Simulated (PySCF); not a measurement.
# C3H12P2Si: a tour of settings, part 3 of 3

PySCF 2.14.0. Atoms count from 0. The steps go on from the part before.

## 6. Spin-spin couplings: revPBE/MINI

Job settings and geometry (Å):

```
{"job": {"kind": "j", "xc": "revPBE", "basis": "MINI", "grid": 4}, "charge": 0, "multiplicity": 1}
C     -1.213860    -1.310317     0.932245
C     -0.695354     0.102924     0.692592
C     -1.490176     0.771659    -0.424438
Si     1.179248     0.051601     0.255993
P      1.329082    -1.294685    -1.547448
P      2.074653     2.062550    -0.238299
H     -2.278091    -1.296565     1.162428
H     -0.689407    -1.783432     1.759288
H     -1.067552    -1.917373     0.038479
H     -0.830453     0.683193     1.610743
H     -1.354471     0.228653    -1.359856
H     -2.553504     0.781144    -0.188401
H     -1.166565     1.801070    -0.572842
H      1.930639    -0.425154     1.434350
H      2.662788    -1.016901    -1.787375
H      1.632757    -2.429908    -0.819189
H      1.385264     2.209365    -1.428180
H      1.136242     2.788495     0.468254
```

With the program's defaults for keys left out, this is: revPBE/MINI indirect spin-spin coupling, non-relativistic, gas phase.

Output:

```text
coarse grid: 15576 points
cycle   1  E = -1087.1814003111  dE = -1.084e-01  |g| = 2.871e-01  |ddm| = 5.881e+00
cycle   2  E = -1087.1657276057  dE =  1.567e-02  |g| = 3.596e-01  |ddm| = 1.457e+00
cycle   3  E = -1087.2150593816  dE = -4.933e-02  |g| = 3.447e-02  |ddm| = 8.067e-01
cycle   4  E = -1087.2154769827  dE = -4.176e-04  |g| = 1.230e-02  |ddm| = 1.026e-01
cycle   5  E = -1087.2155334991  dE = -5.652e-05  |g| = 1.768e-03  |ddm| = 3.138e-02
cycle   6  E = -1087.2155353441  dE = -1.845e-06  |g| = 4.828e-04  |ddm| = 7.623e-03
final grid: 361392 points
cycle   7  E = -1087.2567317010  dE = -7.278e-06  |g| = 7.992e-03  |ddm| = 3.288e-02
cycle   8  E = -1087.2567128288  dE =  1.887e-05  |g| = 1.064e-02  |ddm| = 3.847e-02
cycle   9  E = -1087.2567544978  dE = -4.167e-05  |g| = 9.529e-04  |ddm| = 2.365e-02
cycle  10  E = -1087.2567548277  dE = -3.299e-07  |g| = 8.473e-05  |ddm| = 2.002e-03
cycle  11  E = -1087.2567548307  dE = -3.024e-09  |g| = 1.830e-05  |ddm| = 2.702e-04
cycle  12  E = -1087.2567548309  dE = -1.810e-10  |g| = 3.224e-06  |ddm| = 6.232e-05
converged SCF energy = -1087.2567548309

Indirect spin-spin couplings (Hz)
  i      j    bonds     total        FC       PSO       DSO        SD
  0 C    1 C    1     20.296    20.907    -0.847     0.236         -
  0 C    2 C    2     -0.966    -0.833    -0.149     0.016         -
  0 C    3 Si   2      1.608     1.518     0.044    -0.023     0.068
  0 C    4 P    3      2.250     2.173     0.086     0.025    -0.035
  0 C    5 P    3     -3.139    -3.043    -0.182    -0.085     0.171
  0 C    6 H    1     71.599    70.626     0.062     0.911         -
  0 C    7 H    1     70.520    69.524     0.063     0.933         -
  0 C    8 H    1     71.155    70.130     0.026     0.999         -
  0 C    9 H    2     -3.247    -3.169    -0.040    -0.039         -
  0 C   10 H    3      0.818     0.784    -0.036     0.069         -
  0 C   11 H    3      1.344     1.314    -0.027     0.056         -
  0 C   12 H    3      5.124     5.465     0.039    -0.379         -
  0 C   13 H    3      0.225     0.211    -0.013     0.027         -
  0 C   14 H    4      0.180     0.439     0.032    -0.291         -
  0 C   16 H    4     -0.282    -0.135     0.013    -0.159         -
  0 C   17 H    4     -0.300    -0.184     0.011    -0.127         -
  1 C    2 C    1     20.979    21.623    -0.882     0.239         -
  1 C    3 Si   1    -22.010   -22.658     2.008    -0.136    -1.223
  1 C    4 P    2     12.711    11.939     0.483     0.017     0.271
  1 C    5 P    2      4.388     4.031     0.012    -0.005     0.351
  1 C    6 H    2     -2.986    -2.939    -0.023    -0.024         -
  1 C    7 H    2     -1.941    -1.865    -0.083     0.008         -
  1 C    8 H    2     -2.735    -2.727    -0.070     0.062         -
  1 C    9 H    1     73.193    71.915    -0.039     1.317         -
  1 C   10 H    2     -2.701    -2.681    -0.082     0.062         -
  1 C   11 H    2     -2.834    -2.783    -0.032    -0.018         -
  1 C   12 H    2     -1.990    -1.948    -0.078     0.036         -
  1 C   13 H    2      2.728     2.711     0.033    -0.016         -
  1 C   14 H    3      3.116     3.384     0.050    -0.317         -
  1 C   15 H    3     -0.112    -0.094     0.037    -0.055         -
  1 C   16 H    3      0.062    -0.012     0.019     0.054         -
  1 C   17 H    3      2.026     1.746     0.023     0.257         -
  2 C    3 Si   2      1.394     1.325     0.049    -0.023     0.043
  2 C    4 P    3      2.927     2.938    -0.028     0.017     0.001
  2 C    5 P    3     -2.121    -1.785    -0.280     0.009    -0.066
  2 C    6 H    3      1.309     1.277    -0.028     0.060         -
  2 C    7 H    3      5.091     5.440     0.040    -0.389         -
  2 C    8 H    3      0.838     0.801    -0.039     0.076         -
  2 C    9 H    2     -3.299    -3.217    -0.054    -0.028         -
  2 C   10 H    1     71.525    70.507     0.017     1.001         -
  2 C   11 H    1     71.464    70.469     0.072     0.923         -
  2 C   12 H    1     70.593    69.542     0.075     0.976         -
  2 C   13 H    3      2.575     2.897     0.029    -0.351         -
  2 C   14 H    4     -0.151     0.064     0.026    -0.240         -
  2 C   16 H    4      0.170    -0.040    -0.037     0.247         -
  3 Si   4 P    1    116.673   113.294     9.948    -0.106    -6.464
  3 Si   5 P    1    123.180   118.303    11.284    -0.101    -6.305
  3 Si   6 H    3     -8.752    -8.885    -0.056     0.220    -0.031
  3 Si   7 H    3     -0.339    -0.349     0.072    -0.097     0.035
  3 Si   8 H    3     -1.646    -1.618     0.048    -0.107     0.031
  3 Si   9 H    2      4.358     4.295     0.195    -0.043    -0.089
  3 Si  10 H    3     -1.630    -1.586     0.055    -0.110     0.011
  3 Si  11 H    3     -8.546    -8.680    -0.040     0.220    -0.046
  3 Si  12 H    3     -0.538    -0.567     0.101    -0.095     0.023
  3 Si  13 H    1   -121.413  -122.277     1.617    -0.512    -0.241
  3 Si  14 H    2      3.701     3.550     0.258    -0.069    -0.038
  3 Si  15 H    2      4.873     4.711     0.250    -0.067    -0.021
  3 Si  16 H    2      4.452     4.298     0.262    -0.074    -0.034
  3 Si  17 H    2      4.713     4.561     0.253    -0.065    -0.036
  4 P    5 P    2     -5.815    -5.127    -0.682    -0.028     0.021
  4 P    6 H    4     -0.366    -0.217     0.227    -0.291    -0.084
  4 P    8 H    4     -0.735    -1.473     0.387     0.515    -0.165
  4 P    9 H    3      0.966     1.481     0.027    -0.496    -0.046
  4 P   10 H    4     -0.779    -1.596     0.372     0.456    -0.011
  4 P   11 H    4     -0.234    -0.137     0.221    -0.286    -0.032
  4 P   13 H    2      2.809     3.601    -0.388    -0.265    -0.139
  4 P   14 H    1     32.009    31.455    -0.175     0.805    -0.077
  4 P   15 H    1     24.256    23.792    -0.277     0.806    -0.065
  4 P   16 H    3      0.271     0.062     0.179     0.210    -0.180
  4 P   17 H    3     -1.775    -1.283    -0.031    -0.424    -0.037
  5 P    6 H    4     -2.540    -1.999    -0.181    -0.354    -0.007
  5 P    7 H    4     -0.578    -0.198    -0.158    -0.304     0.082
  5 P    8 H    4     -0.616    -0.178    -0.177    -0.321     0.060
  5 P    9 H    3     -0.409    -0.003    -0.187    -0.019    -0.201
  5 P   10 H    4     -0.486     0.139    -0.393    -0.052    -0.180
  5 P   11 H    4     -0.290     0.399    -0.277    -0.306    -0.106
  5 P   13 H    2     29.003    29.152     0.034    -0.118    -0.065
  5 P   14 H    3      0.881     0.696     0.160     0.197    -0.172
  5 P   15 H    3     -0.680    -0.189    -0.046    -0.413    -0.032
  5 P   16 H    1     23.232    22.869    -0.375     0.818    -0.080
  5 P   17 H    1     23.409    23.059    -0.366     0.798    -0.082
  6 H    7 H    2     -8.737    -7.465     0.638    -1.910         -
  6 H    8 H    2     -8.551    -7.448     0.598    -1.700         -
  6 H    9 H    3      1.649     1.745     0.030    -0.125         -
  6 H   10 H    4     -0.280    -0.036     0.063    -0.306         -
  6 H   11 H    4      0.887    -0.195    -0.340     1.421         -
  6 H   12 H    4     -1.232    -0.245     0.294    -1.281         -
  6 H   13 H    4     -1.107    -0.336     0.213    -0.983         -
  6 H   14 H    5     -1.180    -0.081     0.203    -1.301         -
  6 H   15 H    5     -0.388     0.067     0.144    -0.600         -
  6 H   16 H    5     -0.631    -0.092     0.153    -0.691         -
  6 H   17 H    5     -0.262     0.102     0.133    -0.498         -
  7 H    8 H    2     -8.281    -7.232     0.605    -1.653         -
  7 H    9 H    3      1.354     1.328    -0.009     0.034         -
  7 H   10 H    4     -1.257    -0.227     0.311    -1.340         -
  7 H   11 H    4     -1.268    -0.246     0.303    -1.325         -
  7 H   13 H    4      1.025     0.040    -0.216     1.201         -
  7 H   14 H    5     -0.813     0.007     0.111    -0.932         -
  7 H   15 H    5      0.639    -0.001    -0.127     0.767         -
  7 H   16 H    5     -0.753    -0.028     0.151    -0.876         -
  7 H   17 H    5     -0.364     0.007     0.098    -0.469         -
  8 H    9 H    3      6.159     7.938     0.541    -2.320         -
  8 H   10 H    4      1.184    -0.039    -0.356     1.579         -
  8 H   11 H    4     -0.282    -0.043     0.063    -0.302         -
  8 H   12 H    4     -1.224    -0.231     0.301    -1.294         -
  8 H   13 H    4     -0.330    -0.012     0.043    -0.360         -
  8 H   14 H    5     -1.118     0.004     0.091    -1.213         -
  8 H   15 H    5      1.359     0.016    -0.264     1.607         -
  8 H   16 H    5     -0.310     0.006     0.062    -0.378         -
  8 H   17 H    5     -0.598    -0.008     0.147    -0.737         -
  9 H   10 H    3      6.108     7.883     0.534    -2.308         -
  9 H   11 H    3      1.665     1.745     0.023    -0.103         -
  9 H   12 H    3      1.418     1.314    -0.028     0.132         -
  9 H   13 H    3      0.594     0.423    -0.072     0.244         -
  9 H   14 H    4     -1.444    -0.257     0.207    -1.394         -
  9 H   15 H    4     -1.093    -0.258     0.185    -1.020         -
  9 H   16 H    4     -0.379    -0.015     0.055    -0.419         -
  9 H   17 H    4      1.019    -0.171    -0.248     1.438         -
 10 H   11 H    2     -8.475    -7.374     0.590    -1.691         -
 10 H   12 H    2     -8.272    -7.305     0.581    -1.548         -
 10 H   13 H    4     -0.950     0.313     0.176    -1.439         -
 10 H   14 H    5     -0.759     0.001     0.046    -0.806         -
 10 H   15 H    5     -0.496     0.021     0.026    -0.543         -
 10 H   16 H    5      0.927     0.020    -0.189     1.095         -
 11 H   12 H    2     -8.697    -7.543     0.619    -1.774         -
 11 H   13 H    4      1.027     2.103     0.249    -1.325         -
 11 H   14 H    5     -0.976     0.048     0.194    -1.219         -
 11 H   15 H    5     -0.708     0.055     0.176    -0.940         -
 11 H   16 H    5     -0.308    -0.026     0.110    -0.392         -
 12 H   13 H    4     -0.750     0.351     0.143    -1.244         -
 12 H   14 H    5     -0.592     0.050     0.088    -0.730         -
 12 H   15 H    5     -1.011    -0.029     0.172    -1.154         -
 12 H   16 H    5      1.725    -0.093    -0.367     2.186         -
 12 H   17 H    5      1.812    -0.026    -0.373     2.210         -
 13 H   14 H    3     -0.172    -0.048    -0.032    -0.092         -
 13 H   15 H    3      4.801     4.174    -0.143     0.770         -
 13 H   16 H    3      6.915     8.657     0.168    -1.909         -
 13 H   17 H    3     -0.618    -0.120     0.034    -0.532         -
 14 H   15 H    2     -6.997    -6.897     0.164    -0.264         -
 14 H   16 H    4      0.396    -0.145    -0.080     0.621         -
 14 H   17 H    4     -1.039     0.011     0.121    -1.171         -
 15 H   16 H    4     -1.175    -0.129     0.120    -1.166         -
 15 H   17 H    4     -0.999     0.144     0.141    -1.285         -
 16 H   17 H    2     -6.632    -6.593     0.139    -0.178         -
```

Run time: 13 s. Hardware: 1 thread of Arm Neoverse V2, shared host; peak memory 0.52 GiB.

This basis has no tight s functions, so the Fermi-contact terms are rough.

In short: J(Si3,H13) -121.4 Hz, J(Si3,P4) 119.9 Hz, J(C1,H9) 73.2 Hz (means over like pairs).

## 7. Side by side: spin-spin couplings

Couplings (Hz), each a mean over the pairs like the one named, with basis size and wall time:

| run | Si3–H13 | Si3–P4 | C1–H9 | C0–H6 | P4–H14 | C1–Si3 | C0–C1 | functions | time |
| --- | --- | --- | --- | --- | --- | --- | --- | --- | --- |
| KT2/pcseg-1 | -187.8 | 36.1 | 137.3 | 131.2 | 170.6 | -47.0 | 34.7 | 156 | 32 s |
| B3LYP/MINI | -121.0 | 114.9 | 74.7 | 72.7 | 31.0 | -23.3 | 21.9 | 54 | 8.1 s |
| revPBE/MINI | -121.4 | 119.9 | 73.2 | 71.1 | 25.7 | -22.0 | 20.6 | 54 | 13 s |

## 8. What came out

The summary covers parts 1 to 3.

```
                                                                 quantity                                            value
13C shifts against TMS (KT2/aug-cc-pVDZ, means over atoms taken as alike)                                   26.0, 19.1 ppm
 1H shifts against TMS (KT2/aug-cc-pVDZ, means over atoms taken as alike)                       5.42, 1.61, 1.27, 0.94 ppm
                                29Si shifts against TMS (KT2/aug-cc-pVDZ)                                        -18.9 ppm
31P shifts against PH3 (KT2/aug-cc-pVDZ, means over atoms taken as alike)                                          8.4 ppm
                              largest coupling of the table (KT2/pcseg-1)                      1J(Si,H) Si3–H13, -187.8 Hz
                                range of J(Si3,H13), mean over like pairs                              -187.8 to -121.0 Hz
                                            property runs in this session  5, of which 1 failed and 2 gave unsound results
```

In words: Single values in the summary come from the first sound run of each kind (KT2/aug-cc-pVDZ; KT2/pcseg-1), which need not be the best level. At KT2/aug-cc-pVDZ: Shielding is most anisotropic at P4, P5 (span 113 ppm, paramagnetic term -317 ppm). Of the pairs tabulated at KT2/pcseg-1, Si3–H13 couples most strongly (-187.8 Hz; Fermi contact -188.0 Hz). Couplings across rotatable bonds belong to this one conformer; where others are populated, the observed values are averages. The coupling Si3–H13, as a mean over pairs of its kind, runs from -187.8 Hz (KT2/pcseg-1) to -121.0 Hz (B3LYP/MINI). Couplings from bases without tight functions are rough.
